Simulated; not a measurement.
**C2H7BrGeO: comparison of dispersion corrections in Python**

The task is a comparison of dispersion corrections, for C2H7BrGeO. SMILES: CC[O][GeH2][Br].

Computed with an electronic-structure code through its Python package. The levels of theory stand in the script.

## Step 1: The structure

Bond lengths: C1–C2 1.521 Å, C2–O3 1.406 Å, O3–Ge4 1.802 Å, Ge4–Br5 2.329 Å, C1–H6 1.111 Å, C1–H7 1.111 Å, C1–H8 1.111 Å, C2–H9 1.114 Å, C2–H10 1.114 Å, Ge4–H11 1.550 Å, Ge4–H12 1.551 Å. Angles (14 of 19 angles, heavy atoms first): C1–C2–O3 109.1°, C2–O3–Ge4 107.9°, O3–Ge4–Br5 109.7°, C1–C2–H9 108.1°, C1–C2–H10 108.1°, O3–C2–H9 110.9°, O3–C2–H10 110.7°, C2–C1–H6 109.8°, C2–C1–H7 110.0°, C2–C1–H8 110.0°, O3–Ge4–H11 109.1°, O3–Ge4–H12 110.4°, Br5–Ge4–H11 109.0°, Br5–Ge4–H12 109.7°.

The script holds or builds the structure itself.

## Step 2: The code

The input, run_disp.py:

```python
import dft as az
from ase import Atoms

atoms = Atoms(["C", "C", "O", "Ge", "Br", "H", "H", "H", "H", "H", "H", "H"], positions=[
    (-1.8853, 0.4506, -0.3584),
    (-0.3916, 0.4431, -0.0722),
    (0.017, -0.8719, 0.2099),
    (1.7915, -0.8458, 0.5198),
    (2.9399, -0.6744, -1.4987),
    (-2.2198, 1.4857, -0.582),
    (-2.4438, 0.0747, 0.5251),
    (-2.1081, -0.1966, -1.2332),
    (0.1351, 0.8379, -0.9708),
    (-0.202, 1.1101, 0.7994),
    (2.2036, -2.1628, 1.2255),
    (2.1636, 0.3494, 1.4356),
])
c2h7brgeo = az.Crystal.molecule_from_ase(atoms)

calculation = c2h7brgeo.calculation().basis(gaussian="def2-SVP")
for name in ["r2scan", "blyp"]:
    for correction in ("d3bj", "d4"):
        summary = calculation.functional(name, dispersion=correction).run().report
        print(f"{name:8s} {correction:5s} total {summary['free_energy_ev']:.5f} eV, of which dispersion {1000 * summary['dispersion']['energy']['ev']:.2f} meV")
```

## Step 3: The calls as engine input

The engine receives this input (first run):

```yaml
crystal:
  periodic: [false, false, false]
  atoms:
    - { symbol: C, position_ang: [-1.8853, 0.4506, -0.3584] }
    - { symbol: C, position_ang: [-0.3916, 0.4431, -0.0722] }
    - { symbol: O, position_ang: [0.017, -0.8719, 0.2099] }
    - { symbol: Ge, position_ang: [1.7915, -0.8458, 0.5198] }
    - { symbol: Br, position_ang: [2.9399, -0.6744, -1.4987] }
    - { symbol: H, position_ang: [-2.2198, 1.4857, -0.582] }
    - { symbol: H, position_ang: [-2.4438, 0.0747, 0.5251] }
    - { symbol: H, position_ang: [-2.1081, -0.1966, -1.2332] }
    - { symbol: H, position_ang: [0.1351, 0.8379, -0.9708] }
    - { symbol: H, position_ang: [-0.202, 1.1101, 0.7994] }
    - { symbol: H, position_ang: [2.2036, -2.1628, 1.2255] }
    - { symbol: H, position_ang: [2.1636, 0.3494, 1.4356] }
basis:
  gaussian:
    orbitals: def2-SVP
hamiltonian:
  xc: r2scan
  dispersion: d3bj
```

## Step 4: Launch

The run is started by

```sh
> python run_disp.py
```

The log of the run:

```text
DeckWarning: the engine holds no damping parameters fitted to this dispersion correction and functional, so the run takes those fitted to r2scan beside the three-body term, which d3bj leaves out (hamiltonian.dispersion, under Limitations)
r2scan   d3bj  total -130779.74052 eV, of which dispersion -76.93 meV
r2scan   d4    total -130779.72951 eV, of which dispersion -65.91 meV
blyp     d3bj  total -130783.07666 eV, of which dispersion -568.57 meV
blyp     d4    total -130783.07302 eV, of which dispersion -564.94 meV
```

(Warnings from the package without file and line.)

It took 33 s on 1 thread of Arm Neoverse V2, shared host; peak memory 0.3 GiB.

## Step 5: Inputs of later runs

The engine's inputs for the other runs:

Run 2, against run 1:

```diff
@@ -21 +21 @@
-  dispersion: d3bj
+  dispersion: d4
```

Run 3, against run 1:

```diff
@@ -20 +20 @@
-  xc: r2scan
+  xc: blyp
```

Run 4, against run 1:

```diff
@@ -20,2 +20,2 @@
-  xc: r2scan
-  dispersion: d3bj
+  xc: blyp
+  dispersion: d4
```

## Step 6: The runs side by side

From the records of these 4 runs:

```tsv
run	functional	dispersion	energy (eV)	SCF cycles	CPU time (s)
1	r2scan	d3bj	-130779.7405	19	12
2	r2scan	d4	-130779.7295	19	12
3	blyp	d3bj	-130783.0767	19	4.8
4	blyp	d4	-130783.0730	19	4.7
```

Totals under unlike functionals or potentials can't be compared directly.

## Step 7: What came out

| quantity | value |
| --- | --- |
| dispersion energy | -568.57 to -65.91 meV |
| runs compared | 4 |

The dispersion term depends on the functional it is damped for, so it isn't a property of the molecule alone. All 4 runs converged. Reading the output:
- The geometry is a force-field or estimated start, not a minimum of this method, and the basis set is short of its limit. D4 holds the three-body term, and d3bj doesn't.
- A dispersion term here runs with damping parameters fitted for another variant or functional.
